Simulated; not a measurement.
# Zr2O: a trial structure relaxed

Aim: relax Zr2O from this start, anti-rutile type (P4_2/mnm, No. 136), and see where it ends.

Program: an electronic-structure code. Level of theory: DFT PBE, scalar-relativistic, plane waves, PAW. These are calculated values, not measurements.

## Step 1: The starting structure

It takes space group P4_2/mnm (No. 136, tetragonal). Conventional cell: a = 5.361 Å, b = 5.361 Å, c = 3.453 Å, α = 90.00°, β = 90.00°, γ = 90.00°. Around Zr (site symmetry m2m) lie 3 O at 2.27 to 2.32 Å. O (site symmetry mmm) is surrounded by 6 Zr at 2.27 to 2.32 Å.

Coordinates:

```cif
data_structure
_symmetry_space_group_name_H-M 'P 1'
_symmetry_Int_Tables_number 1
_cell_length_a 5.3608
_cell_length_b 5.3608
_cell_length_c 3.4529
_cell_angle_alpha 90.000
_cell_angle_beta 90.000
_cell_angle_gamma 90.000
_cell_volume 99.23
loop_
_atom_site_label
_atom_site_type_symbol
_atom_site_fract_x
_atom_site_fract_y
_atom_site_fract_z
_atom_site_occupancy
Zr1 Zr 0.30600 0.30600 0.00000 1
Zr2 Zr 0.19400 0.80600 0.50000 1
Zr3 Zr 0.69400 0.69400 0.00000 1
Zr4 Zr 0.80600 0.19400 0.50000 1
O1 O 0.00000 0.00000 0.00000 1
O2 O 0.50000 0.50000 0.50000 1
```

(A quick probe on a coarse mesh, which set the mesh and smearing, is not shown.)

## Step 3: A loose first relaxation

File input.yaml:

```yaml
crystal:
  lattice:
    - [5.3608418863, 0.0, 0.0]
    - [0.0, 5.3608418863, 0.0]
    - [0.0, 0.0, 3.4529236268]
  atoms:
    - { symbol: Zr, position: [0.306, 0.306, 0.0] }
    - { symbol: Zr, position: [0.194, 0.806, 0.5] }
    - { symbol: Zr, position: [0.694, 0.694, 0.0] }
    - { symbol: Zr, position: [0.806, 0.194, 0.5] }
    - { symbol: O, position: [0.0, 0.0, 0.0] }
    - { symbol: O, position: [0.5, 0.5, 0.5] }
basis:
  ecutwfc: 420
kpoints:
  mp_grid: { grid: [4, 4, 6] }
hamiltonian:
  xc: pbe
scf:
  occupations: { method: gaussian, width: 0.1 }
  lower_state_search: "off"
output:
  forces: true
  stress: true
  eigenvalues: true
relax:
  adjacent_minimum: "off"
  f_tol: 0.04
  max_steps: 70
  cell: { stress_tol: 0.4 }
```

Started as:

```bash
> dft run input.yaml --threads 1 --pin off --max-ram 2560MiB --backend cpu --events-out ev --progress --plain --runs-dir out
```

The session goes on with these runs: full relaxation.

Before running it: what results should come out?

The runs gave:

Formation energies count from the elements, computed with the same settings in runs not shown here.

| quantity | value |
| --- | --- |
| cell | a = 5.424 Å, b = 5.424 Å, c = 3.293 Å, α = 90.00°, β = 90.00°, γ = 90.00° |
| space group | P4_2/mnm (No. 136) |
| volume | 16.15 Å³/atom |
| gap on the mesh | none (metal) |
| formation energy from the elements | -1.764 eV/atom |

In words: The space group stayed P4_2/mnm, and from the first guess the volume went from 16.54 to 16.15 Å³/atom. With -1.76 eV/atom it lies under the elements, which doesn't yet make it stable against other compounds of them.

Wall-clock times with 6 atoms in the input: PBE single point, 6.6 s; PBE cell relaxation (2 runs), 26 s to 2.2 min each. They ran on one thread of Intel Xeon Platinum 8488C (Sapphire Rapids). This isn't a like-for-like benchmark. The hosts were shared, and the program was a development build.
